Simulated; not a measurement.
# PbOS: the cell at several levels of theory, part 4 of 4

The system is a free-standing Janus 2H monolayer of PbOS, a generated structure that needn't be the ground state.

unnamed code, plane waves.

## Step 6: Relaxing with HSE06

Start: the result of step 3.

Input file input.yaml:

```yaml
crystal:
  lattice:
    - [3.4797493297, 0.0, 0.0]
    - [-1.7398746649, 3.0135513183, 0.0]
    - [0.0, 0.0, 29.7806836792]
  atoms:
    - { symbol: Pb, position: [0.3333333333, 0.6666666667, 0.3100114817] }
    - { symbol: O, position: [0.6666666667, 0.3333333333, 0.3469553807] }
    - { symbol: S, position: [0.6666666667, 0.3333333333, 0.2496610811] }
  periodic: [true, true, false]
kpoints:
  mp_grid: { grid: [6, 6, 1] }
hamiltonian:
  xc: hse06
scf:
  occupations: { method: fermi_dirac, width: 0.02 }
relax:
  f_tol: 0.005
  cell: {}
```

Run with:

```bash
$ dft run input.yaml --threads 4 --pin off --max-ram 5529MiB --backend cpu --events-out ev --progress --plain --runs-dir out
```

Output:

```text
Warning: RAYON_NUM_THREADS=4 ignored (pool sized by the plan → 4); use --threads N
Engine: dft, aarch64-unknown-linux-gnu
Pseudopotentials: kind: paw
Pseudopotential: Pb, paw, valence charge 14, recommended cutoff 420 eV (normal), Pb.paw
Pseudopotential: O, paw, valence charge 6, recommended cutoff 420 eV (normal), O.paw
Pseudopotential: S, paw, valence charge 6, recommended cutoff 420 eV (normal), S.paw
Functional definition: HSE06
  parameter a = 0.25
  parameter omega = 0.11/bohr
  exchange = pbe_x - a*pbe_x_sr(omega) + a*exact_x_sr(omega)
  correlation = pbe_c
Crystal: 3 atoms, lattice volume = 312.292 Å³
Basis set: ecut = 420 eV, 6057 PW (Γ), exchange–correlation on 48×48×400 points (8 copies of the dense FFT grid, shifted against one another)
Bands: 17, of which v1, the nominal top of the filled ones, is band 13 counted from 1 (12 counted from 0)
Symmetry: 6 space group operations
Space group: P3m1 (ITA 156), of the structure as read, at distance tolerance 6.8e-5 Å
k-points: 7 of 36 (time reversal used)
Non-local potential: Pb, projectors of the file, l = 0: 2, l = 1: 2, l = 2: 2, l = 3: 2
Non-local potential: O, projectors of the file, l = 0: 2, l = 1: 2, l = 2: 1
Non-local potential: S, projectors of the file, l = 0: 2, l = 1: 2, l = 2: 2
PAW form: soft (Blöchl's): semilocal exchange-correlation on the pseudo side does not see the compensation charge
PAW frozen core: Pb, regenerated for the run's functional, and the local potential with it (the file was generated under x = pbe(κ = 0.804, μ = 0.2195149727645171), c = pbe(β = 0.06672455060314922))
PAW frozen core: O, regenerated for the run's functional, and the local potential with it (the file was generated under x = pbe(κ = 0.804, μ = 0.2195149727645171), c = pbe(β = 0.06672455060314922))
PAW frozen core: S, regenerated for the run's functional, and the local potential with it (the file was generated under x = pbe(κ = 0.804, μ = 0.2195149727645171), c = pbe(β = 0.06672455060314922))
PAW one-centre angular grid: Pb, 590 points (default); XC on 64 Gauss nodes
PAW one-centre angular grid: O, 110 points (default); XC on 96 Gauss nodes
PAW one-centre angular grid: S, 110 points (default); XC on 64 Gauss nodes
Initial density: superposition of atomic densities (neutral atoms: chi_scale 0, normalization atom), corrected by the library's trained network
Initial wavefunctions: pseudopotential atomic-orbital guess
Functional: x = pbe(κ = 0.804, μ = 0.2195149727645171), c = pbe(β = 0.06672455060314922), warm-up for x = pbe(κ = 0.804, μ = 0.2195149727645171) + 0.25 (exact − pbe) at short range (hse, ω = 0.20786987370883472 Å⁻¹), c = pbe(β = 0.06672455060314922); HSE06 as pw.x's `hse` composes it (authors' and Libxc's form: `xc: wpbeh`)
SCF iter   1: F=—  HF=-13373.392103 eV  |F-HF|=—  |Δ(HF+E_count)|=         —  Δρ=4.51e-3  dr2=6.55e-2  ethr=1.77e-3  ⟨swp⟩=12.0  Hψ=613  notcnv=0
preconditioner: auto → none  [insulator: Δε(μ)=0.260 eV  Ē_g=14.535 eV  σ=0.020 eV  W_gap=0.50  n_scr=16 (ndim 8)  ℏωp=10.7 eV  f_vac=0.785  D(μ)=1.42/eV (n_scr^D=8)]
SCF iter   2: F=—  HF=-13373.436121 eV  |F-HF|=—  |Δ(HF+E_count)|=   4.40e-2  Δρ=7.26e-3  dr2=9.70e-1  ethr=2.52e-4  ⟨swp⟩=6.1  Hψ=365  notcnv=0  defer=5  recentre
SCF iter   3: F=—  HF=-13373.391905 eV  |F-HF|=—  |Δ(HF+E_count)|=   4.42e-2  Δρ=3.96e-3  dr2=1.18e-1  ethr=2.52e-4  ⟨swp⟩=5.7  Hψ=342  notcnv=0  defer=9
SCF iter   4: F=—  HF=-13373.382402 eV  |F-HF|=—  |Δ(HF+E_count)|=   9.50e-3  Δρ=2.61e-3  dr2=1.75e-2  ethr=2.52e-4  ⟨swp⟩=3.7  Hψ=257  notcnv=0  defer=5
SCF iter   5: F=—  HF=-13373.379385 eV  |F-HF|=—  |Δ(HF+E_count)|=   3.02e-3  Δρ=1.22e-3  dr2=2.59e-3  ethr=6.71e-5  ⟨swp⟩=4.0  Hψ=272  notcnv=0  defer=10
SCF iter   6: F=—  HF=-13373.379949 eV  |F-HF|=—  |Δ(HF+E_count)|=   5.63e-4  Δρ=4.43e-4  dr2=2.29e-3  ethr=9.98e-6  ⟨swp⟩=5.0  Hψ=333  notcnv=0  defer=9
SCF iter   7: F=—  HF=-13373.379878 eV  |F-HF|=—  |Δ(HF+E_count)|=   7.05e-5  Δρ=2.11e-4  dr2=5.78e-4  ethr=8.81e-6  ⟨swp⟩=2.6  Hψ=235  notcnv=0  defer=8
SCF iter   8: F=—  HF=-13373.379878 eV  |F-HF|=—  |Δ(HF+E_count)|=   2.89e-7  Δρ=1.03e-4  dr2=9.67e-5  ethr=2.22e-6  ⟨swp⟩=3.0  Hψ=243  notcnv=0  defer=7
iter 9 solved again at ethr=2.11e-9 eV; its pass at ethr=3.72e-7 eV (dr2=5.49e-7 eV) is discarded
SCF iter   9: F=—  HF=-13373.379888 eV  |F-HF|=—  |Δ(HF+E_count)|=   1.06e-5  Δρ=2.27e-5  dr2=2.66e-6  ethr=2.11e-9  ⟨swp⟩=5.6  Hψ=717  notcnv=0  defer=2
eigensolver tolerance schedule calibrated: the retry pair's looser diagonalisation under-reported the residual by θ = 0.79 (0.35/decade); ethr = c·dr2/N_el runs at the constant in force after the calibration composes with the one it found (an armed cap, an earlier calibration), c = 8.0e-3
SCF iter  10: F=—  HF=-13373.379863 eV  |F-HF|=—  |Δ(HF+E_count)|=   2.52e-5  Δρ=7.66e-6  dr2=4.96e-7  ethr=8.20e-10  ⟨swp⟩=5.1  Hψ=409  notcnv=0  defer=2
SCF iter  11: F=—  HF=-13373.379863 eV  |F-HF|=—  |Δ(HF+E_count)|=   2.72e-7  Δρ=3.92e-6  dr2=1.52e-7  ethr=1.53e-10  ⟨swp⟩=4.3  Hψ=353  notcnv=0  defer=1
SCF iter  12: F=—  HF=-13373.379863 eV  |F-HF|=—  |Δ(HF+E_count)|=   2.88e-8  Δρ=1.44e-6  dr2=2.85e-8  ethr=4.68e-11  ⟨swp⟩=4.1  Hψ=324  notcnv=0  defer=1
SCF iter  13: F=—  HF=-13373.379863 eV  |F-HF|=—  |Δ(HF+E_count)|=   1.22e-9  Δρ=4.49e-7  dr2=1.44e-9  ethr=8.77e-12  ⟨swp⟩=3.4  Hψ=236  notcnv=0  defer=1
SCF iter  14: F=-13373.379863 eV  HF=-13373.379863 eV  |F-HF|=4.73e-11  |Δ(HF+E_count)|=  4.00e-11  Δρ=7.79e-8  dr2=1.63e-11  ethr=1.00e-12  ⟨swp⟩=4.4  Hψ=358  notcnv=0
SCF 1 converged in 14 iterations: F = -13373.379863 eV  dr2 = 1.63e-11
Initial density: handed on by an earlier stage of this run
Initial wavefunctions: those handed on with the density
Functional: x = pbe(κ = 0.804, μ = 0.2195149727645171) + 0.25 (exact − pbe) at short range (hse, ω = 0.20786987370883472 Å⁻¹), c = pbe(β = 0.06672455060314922); HSE06 as pw.x's `hse` composes it (authors' and Libxc's form: `xc: wpbeh`)
Exchange kernel: α = 0.2500, screened, ω = 0.2079 Å⁻¹, Wigner–Seitz truncation, v(0) = 1045.9893 eV·Å³, q-mesh 6×6×1, nearest image of the exchange supercell L = 20.88 Å, pair-density grid 20×20×144, without the augmentation charges, whose exchange is taken in its separable form by FFT convolution over the k-point mesh (sized by the pseudopotential files, 24×24×200 at the most), smooth part of the exact exchange by density-matrix convolution
Frozen-core exchange: fock
iter 1 solved again at ethr=1.08e-5 eV; its pass at ethr=1.00e-1 eV (dr2=3.51e-2 eV) is discarded
SCF iter   1: F=—  HF=-13376.804690 eV  |F-HF|=—  |Δ(HF+E_count)|=         —  Δρ=3.96e-3  dr2=3.95e-2  ethr=1.08e-5  ⟨swp⟩=12.0  Hψ=826  notcnv=0
preconditioner: auto → none  [insulator: Δε(μ)=0.418 eV  Ē_g=16.476 eV  σ=0.020 eV  W_gap=0.50  n_scr=16 (ndim 8)  ℏωp=10.7 eV  f_vac=0.785  D(μ)=1.39/eV (n_scr^D=8)]
SCF iter   2: F=—  HF=-13376.796517 eV  |F-HF|=—  |Δ(HF+E_count)|=   8.17e-3  Δρ=2.68e-3  dr2=2.10e-2  ethr=1.08e-5  ⟨swp⟩=5.1  Hψ=411  notcnv=0  defer=3
SCF iter   3: F=—  HF=-13376.806989 eV  |F-HF|=—  |Δ(HF+E_count)|=   1.05e-2  Δρ=3.26e-3  dr2=1.35e-1  ethr=5.37e-6  ⟨swp⟩=6.0  Hψ=498  notcnv=0  defer=6  recentre
SCF iter   4: F=—  HF=-13376.794261 eV  |F-HF|=—  |Δ(HF+E_count)|=   1.27e-2  Δρ=9.15e-4  dr2=1.39e-2  ethr=5.37e-6  ⟨swp⟩=6.1  Hψ=473  notcnv=0  defer=5
SCF iter   5: F=—  HF=-13376.793130 eV  |F-HF|=—  |Δ(HF+E_count)|=   1.13e-3  Δρ=1.15e-4  dr2=1.96e-3  ethr=3.17e-6  ⟨swp⟩=4.7  Hψ=312  notcnv=0  defer=4
SCF iter   6: F=—  HF=-13376.807394 eV  |F-HF|=—  |Δ(HF+E_count)|=   1.43e-2  Δρ=5.39e-4  dr2=7.22e-4  ethr=9.08e-9  ⟨swp⟩=7.1  Hψ=607  notcnv=0  defer=1
SCF iter   7: F=—  HF=-13376.807234 eV  |F-HF|=—  |Δ(HF+E_count)|=   1.60e-4  Δρ=6.85e-5  dr2=4.59e-5  ethr=9.08e-9  ⟨swp⟩=5.4  Hψ=443  notcnv=0  defer=1
SCF iter   8: F=—  HF=-13376.807494 eV  |F-HF|=—  |Δ(HF+E_count)|=   2.61e-4  Δρ=9.14e-5  dr2=1.68e-5  ethr=1.97e-9  ⟨swp⟩=5.9  Hψ=462  notcnv=0
SCF iter   9: F=-13376.807490 eV  HF=-13376.807490 eV  |F-HF|=1.06e-7  |Δ(HF+E_count)|=   4.46e-6  Δρ=1.01e-5  dr2=1.64e-6  ethr=1.97e-9  ⟨swp⟩=4.4  Hψ=363  notcnv=0  defer=1
SCF 2 stopped early in 9 iterations: F = -13376.807490 eV  dr2 = 1.64e-6
  Residual-converged pass: ⟨swp⟩=4.9  Hψ=367  notcnv=0  max |occ|·‖R‖ = 6.1e-6 eV (tolerance 6.7e-6 eV)  dr2=1.64e-6  dr2_onsite=3.03e-8  max |Δocc| = 4.9e-12
hybrid outer 1: dexx = +1.623e-2 eV, tail = 2.01e-5 eV
Exchange kernel: α = 0.2500, screened, ω = 0.2079 Å⁻¹, Wigner–Seitz truncation, v(0) = 1045.9893 eV·Å³, q-mesh 6×6×1, nearest image of the exchange supercell L = 20.88 Å, pair-density grid 20×20×144, without the augmentation charges, whose exchange is taken in its separable form by FFT convolution over the k-point mesh (sized by the pseudopotential files, 24×24×200 at the most), smooth part of the exact exchange by density-matrix convolution
Frozen-core exchange: fock
SCF iter   1: F=—  HF=-13376.807434 eV  |F-HF|=—  |Δ(HF+E_count)|=         —  Δρ=1.81e-5  dr2=6.53e-7  ethr=3.87e-7  ⟨swp⟩=10.4  Hψ=346  notcnv=1
preconditioner: auto → none  [insulator: Δε(μ)=0.486 eV  Ē_g=16.490 eV  σ=0.020 eV  W_gap=0.50  n_scr=16 (ndim 8)  ℏωp=10.7 eV  f_vac=0.787  D(μ)=1.39/eV (n_scr^D=8)]
SCF iter   2: F=—  HF=-13376.807434 eV  |F-HF|=—  |Δ(HF+E_count)|=   1.23e-7  Δρ=6.88e-6  dr2=1.35e-7  ethr=1.85e-10  ⟨swp⟩=5.4  Hψ=445  notcnv=0
SCF iter   3: F=—  HF=-13376.807434 eV  |F-HF|=—  |Δ(HF+E_count)|=   2.81e-7  Δρ=3.77e-6  dr2=4.64e-8  ethr=2.51e-11  ⟨swp⟩=5.3  Hψ=430  notcnv=0  defer=1
SCF iter   4: F=—  HF=-13376.807434 eV  |F-HF|=—  |Δ(HF+E_count)|=   1.17e-8  Δρ=7.81e-7  dr2=3.36e-9  ethr=1.23e-11  ⟨swp⟩=4.1  Hψ=385  notcnv=0  defer=1
SCF iter   5: F=—  HF=-13376.807434 eV  |F-HF|=—  |Δ(HF+E_count)|=   7.78e-9  Δρ=7.03e-7  dr2=1.22e-9  ethr=1.00e-12  ⟨swp⟩=5.1  Hψ=407  notcnv=0
SCF iter   6: F=—  HF=-13376.807434 eV  |F-HF|=—  |Δ(HF+E_count)|=  3.02e-10  Δρ=9.83e-8  dr2=2.08e-10  ethr=1.00e-12  ⟨swp⟩=3.1  Hψ=266  notcnv=0
SCF iter   7: F=—  HF=-13376.807434 eV  |F-HF|=—  |Δ(HF+E_count)|=  6.60e-10  Δρ=2.36e-7  dr2=1.28e-10  ethr=1.00e-12  ⟨swp⟩=4.0  Hψ=251  notcnv=0
SCF iter   8: F=-13376.807434 eV  HF=-13376.807434 eV  |F-HF|=4.37e-11  |Δ(HF+E_count)|=  3.09e-11  Δρ=9.63e-8  dr2=1.87e-11  ethr=1.00e-12  ⟨swp⟩=2.0  Hψ=211  notcnv=0
SCF 3 stopped early in 8 iterations: F = -13376.807434 eV  dr2 = 1.87e-11
  Residual-converged pass: ⟨swp⟩=5.7  Hψ=396  notcnv=0  max |occ|·‖R‖ = 1.2e-7 eV (tolerance 1.3e-7 eV)  dr2=1.80e-11  dr2_onsite=7.64e-13  max |Δocc| = 1.1e-13
hybrid outer 2: dexx = +3.741e-7 eV, tail = 5.88e-9 eV, Δε = 2.69e-3 eV (about 5.67e-5 eV left of the loop's levels), ΔF = 1.65e-2 eV/Å (tail 1.60e-3)
Exchange kernel: α = 0.2500, screened, ω = 0.2079 Å⁻¹, Wigner–Seitz truncation, v(0) = 1045.9893 eV·Å³, q-mesh 6×6×1, nearest image of the exchange supercell L = 20.88 Å, pair-density grid 20×20×144, without the augmentation charges, whose exchange is taken in its separable form by FFT convolution over the k-point mesh (sized by the pseudopotential files, 24×24×200 at the most), smooth part of the exact exchange by density-matrix convolution
Frozen-core exchange: fock
SCF iter   1: F=—  HF=-13376.807434 eV  |F-HF|=—  |Δ(HF+E_count)|=         —  Δρ=7.35e-7  dr2=8.32e-10  ethr=1.13e-10  ⟨swp⟩=13.3  Hψ=407  notcnv=0
preconditioner: auto → none  [insulator: Δε(μ)=0.486 eV  Ē_g=16.485 eV  σ=0.020 eV  W_gap=0.50  n_scr=16 (ndim 8)  ℏωp=10.7 eV  f_vac=0.787  D(μ)=1.39/eV (n_scr^D=8)]
SCF iter   2: F=—  HF=-13376.807434 eV  |F-HF|=—  |Δ(HF+E_count)|=  4.53e-10  Δρ=5.71e-7  dr2=3.90e-9  ethr=1.00e-12  ⟨swp⟩=4.7  Hψ=346  notcnv=0
SCF iter   3: F=—  HF=-13376.807434 eV  |F-HF|=—  |Δ(HF+E_count)|=  1.35e-10  Δρ=4.65e-7  dr2=1.91e-9  ethr=1.00e-12  ⟨swp⟩=4.4  Hψ=315  notcnv=0
SCF iter   4: F=—  HF=-13376.807434 eV  |F-HF|=—  |Δ(HF+E_count)|=  2.18e-10  Δρ=2.17e-7  dr2=2.56e-10  ethr=1.00e-12  ⟨swp⟩=3.3  Hψ=228  notcnv=0
SCF iter   5: F=—  HF=-13376.807434 eV  |F-HF|=—  |Δ(HF+E_count)|=  1.64e-11  Δρ=6.09e-8  dr2=2.11e-11  ethr=1.00e-12  ⟨swp⟩=2.0  Hψ=211  notcnv=0
SCF iter   6: F=-13376.807434 eV  HF=-13376.807434 eV  |F-HF|=3.46e-11  |Δ(HF+E_count)|=  5.28e-11  Δρ=1.20e-8  dr2=6.31e-13  ethr=1.00e-12  ⟨swp⟩=2.0  Hψ=211  notcnv=0
SCF 4 converged in 6 iterations: F = -13376.807434 eV  dr2 = 6.31e-13
  Residual-converged pass: ⟨swp⟩=7.3  Hψ=527  notcnv=0  max |occ|·‖R‖ = 8.9e-9 eV (tolerance 1.0e-8 eV)  dr2=3.09e-13  dr2_onsite=1.88e-14  max |Δocc| = 1.3e-13
hybrid outer 3: dexx = +2.291e-10 eV, tail = 3.43e-12 eV, Δε = 3.85e-5 eV (about 1.22e-6 eV left of the loop's levels), ΔF = 3.81e-5 eV/Å (tail 3.09e-5)
relax step   1: F+E_penalty+E_count = -13376.80743437 eV  Δ(F+E_penalty+E_count) = +0.000e0 eV  max|allowed force component| = 5.384e-1 eV/Å  Δτ_max = 0.0000 Å  P = -1.003 N/m  Ω = 312.292 Å³  fix = [c, alpha, beta]  reactions: c -0.000 N/m  (37 SCF iters, accepted)
[... 51 lines left out ...]
relax step   2: F+E_penalty+E_count = -13376.74503350 eV  Δ(F+E_penalty+E_count) = +6.240e-2 eV  max|allowed force component| = 1.374e0 eV/Å  Δτ_max = 0.1118 Å  P = +0.159 N/m  Ω = 312.947 Å³  energy of the carried Pulay correction = -1.104e-4 eV  fix = [c, alpha, beta]  (23 SCF iters, rejected (line search))
[... 52 lines left out ...]
relax step   3: F+E_penalty+E_count = -13376.82423998 eV  Δ(F+E_penalty+E_count) = -1.681e-2 eV  max|allowed force component| = 6.112e-2 eV/Å  Δτ_max = 0.0294 Å  P = -0.319 N/m  Ω = 310.215 Å³  energy of the carried Pulay correction = +3.519e-4 eV  fix = [c, alpha, beta]  reactions: c -0.000 N/m  (26 SCF iters, accepted)
[... 39 lines left out ...]
relax step   4: F+E_penalty+E_count = -13376.82499867 eV  Δ(F+E_penalty+E_count) = -7.587e-4 eV  max|allowed force component| = 1.563e-2 eV/Å  Δτ_max = 0.0035 Å  P = -0.024 N/m  Ω = 309.050 Å³  energy of the carried Pulay correction = +5.503e-4 eV  fix = [c, alpha, beta]  reactions: c -0.000 N/m  (18 SCF iters, accepted)
[... 38 lines left out ...]
relax step   5: F+E_penalty+E_count = -13376.82502819 eV  Δ(F+E_penalty+E_count) = -2.952e-5 eV  max|allowed force component| = 4.843e-4 eV/Å  Δτ_max = 0.0006 Å  P = -0.001 N/m  Ω = 308.940 Å³  energy of the carried Pulay correction = +5.691e-4 eV  fix = [c, alpha, beta]  reactions: c -0.000 N/m  (16 SCF iters, accepted)
[... 23 lines left out ...]
relax step   6: F+E_penalty+E_count = -13376.82448949 eV  Δ(F+E_penalty+E_count) = +5.387e-4 eV  max|allowed force component| = 5.281e-4 eV/Å  Δτ_max = 0.0000 Å  P = -0.012 N/m  Ω = 308.940 Å³  fix = [c, alpha, beta]  reactions: c -0.000 N/m  stress off target by 1.21e-2 N/m on what of the cell is left free  SCF on the basis re-selected at this cell (its energy is not comparable with the rows above)  (10 SCF iters)
basis re-selected at this cell: Δ(F+E_penalty+E_count) = +5.387e-4 eV, ΔP = -0.011 N/m vs the last step (what re-selecting the basis moved, of the pressure what is left beyond the Pulay correction that the steps carried, after the strain that the cell walked since its last selection, with what the two solves' SCF thresholds leave and, on support functions, any second-order correction that the steps lacked; it is no measure of the basis error at this ecutwfc). This SCF's stress stands 1.21e-2 N/m from its target on what of the cell is left free (relax.cell.stress_2d_tol is 5.00e-2 N/m) and its largest allowed force component is 5.28e-4 eV/Å (relax.f_tol is 5.00e-3 eV/Å): within both
hybrid SCF converged: 2 outer / 10 inner (+0 warm-up), last move |dexx| = 2.05e-11 eV, tail = 9.63e-12 eV
Stability not checked: this state was not tested for a lower state beside it, because the functional holds exact exchange (a hybrid, or Hartree-Fock), whose exchange loop this test does not read (fock_operator; see scf.lower_state_search)
Free energy (F): -13376.824489 eV
Frozen-core exchange: fock
Harris-Foulkes:  -13376.824489 eV  (|F-HF|=3.64e-12)
Internal energy: -13376.822949 eV  (E = F + TS)
E sigma→0 (E₀):  -13376.823719 eV
Entropy (-TS):   -0.001540 eV (-0.513 meV/atom)
Fermi energy:    -6.811032 eV
--- Per-component energies (eV) ---
  E_band       = -476.699401
  E_kinetic    = 570.160902
  E_local      = -37908.196219  (includes V_loc(G=0)·N_el)
  E_nonlocal   = 429.446694
  E_hartree    = 18587.288613
  E_xc         = -309.153629
  E_vxc        = -246.662502  (∫ρ·V_xc dr)
  E_exx        = -61.323031  (= α·E_x^exact, valence–valence)
  E_paw        = -11194.201733  (= ΣΔE_a)
  E_vpaw       = -373.381813  (= ΣTr[D̂ρ^β])
  E_aug_tail   = 0.002347  (compensation charges beyond the density's cutoff)
  E_ewald      = 16508.942206
  E_core_change = 0.210903  (= ΣΔE_core)
  E_smearing   = -0.001540  (= −TS)
  E_closure    = -0.000001  (closes the sum)
  Σ components = -13376.824489   (vs F -13376.824489, Δ=1.82e-12)
--- Forces (eV/Å), atoms counted from 1 ---
  atom   1  Pb     0.00000000     0.00000000     0.00053136
  atom   2  O      0.00000000     0.00000000    -0.00007032
  atom   3  S     -0.00000000     0.00000000    -0.00045117
  max |Σ_I F_I| component: 9.86e-6 eV/Å
--- 2D stress c σ (N/m, compression-positive) ---
       -0.012055      -0.000000      -0.000000
       -0.000000      -0.012055       0.000000
       -0.000000       0.000000      -0.000000
  P = ½ c Tr σ = -0.0121 N/m
--- Band table (eV; the first three rows and the last of 7) ---
  k-point 0: bands = ["-27.4367", "-25.6064", "-25.6064", "-25.3461", "-25.3461", "-25.3369", "-21.6420", "-14.4727", "-9.7521", "-9.7521", "-9.1270", "-7.3035", "-6.8110", "-6.8110", "-1.5130"]
  k-point 1: bands = ["-27.4599", "-25.5586", "-25.5267", "-25.4310", "-25.3616", "-25.1433", "-21.2435", "-14.6047", "-10.6757", "-9.9901", "-9.1056", "-8.2648", "-7.1278", "-6.1673", "-1.1428"]
  k-point 2: bands = ["-27.5431", "-25.6613", "-25.4104", "-25.3439", "-25.3189", "-24.7069", "-20.2977", "-15.3493", "-11.4594", "-10.6209", "-10.4962", "-8.3786", "-7.5844", "-5.5404", "-2.6308"]
  k-point 6: bands = ["-27.5867", "-25.6196", "-25.5127", "-25.4007", "-25.2610", "-24.1532", "-19.3181", "-15.9143", "-12.5899", "-11.0668", "-11.0453", "-9.5032", "-7.8095", "-5.1227", "-2.5627"]
  the weakly bound empty levels are not read free of the cell's end (exact_exchange)
  guard bands above this table: 2 of the run's 17 bands. The solve was not asked for them (output.publish_guard_bands: true or output.eigenvalues: true publishes all)
--- Relaxed structure (5 steps of the walk, 4 accepted, 1 SCFs on fresh bases) ---
  F+E_penalty+E_count = -13376.82448949 eV   max|allowed force component| = 5.281e-4 eV/Å   (the final SCF, on the basis selected at the relaxed cell)
  cell:  # Å, volume = 308.9401 Å³
    - [3.461022913773552, 2.8712094446766208e-11, -4.4062958662167835e-82]
    - [-1.7305114569116415, 2.997333766393579, 6.075203916602077e-82]
    - [-3.77103322559349e-81, 3.826464601115999e-81, 29.7806836792]
  atoms:
    - { symbol: Pb, position: [0.33333333333333326, 0.6666666666666666, 0.3096202742859632] }
    - { symbol: O, position: [0.6666666666666666, 0.33333333333333337, 0.3462615771617837] }
    - { symbol: S, position: [0.6666666666666666, 0.33333333333333337, 0.25074609205225296] }
```

Run time: 5.5 min. Hardware: 4 threads of Arm Neoverse V1, shared host; peak memory 3.6 GiB.

The steps:

| step | energy change (meV/atom) | largest force (eV/Å) | area (Å²/atom) |
| --- | --- | --- | --- |
| 1 | 0.0 | 0.5384 | 3.495 |
| 2* | 20.8 | 1.3735 | 3.503 |
| 3 | -5.6 | 0.0611 | 3.472 |
| 4 | -5.9 | 0.0156 | 3.459 |
| 5 | -5.9 | 0.0005 | 3.458 |
| 6 | -5.7 | 0.0005 | 3.458 |

A star marks a trial step that the optimiser took back.

The table lists every geometry solved, with passes on a fresh basis, whose energies don't compare exactly with the rows above.

|  | before | after | change |
| --- | --- | --- | --- |
| a (Å) | 3.480 | 3.461 | -0.54 % |
| area (Å²/atom) | 3.495 | 3.458 | -1.07 % |
| shortest distance (Å) | 2.291 | 2.277 | -0.60 % |
| thickness (Å) | 2.897 | 2.845 | -0.053 Å |

## Step 7: Results

What follows sums up all 4 parts.

```
 level  a (Å)  area (Å²/atom)  SCF geometries
   PBE  3.519           3.575              13
r2SCAN  3.480           3.495               5
PBEsol  3.461           3.457               7
   LDA  3.428           3.393               9
 HSE06  3.461           3.458               6
```

**Reading.** The first relaxation changed the area by +32.0 % from the start. The area runs from LDA (least) to PBE (most), a spread of 5.4 %, or 2.6 % in length if all axes shared it alike. The meshes differ: PBE 12×12×1, r2SCAN 12×12×1, PBEsol 12×12×1, LDA 12×12×1, HSE06 6×6×1.
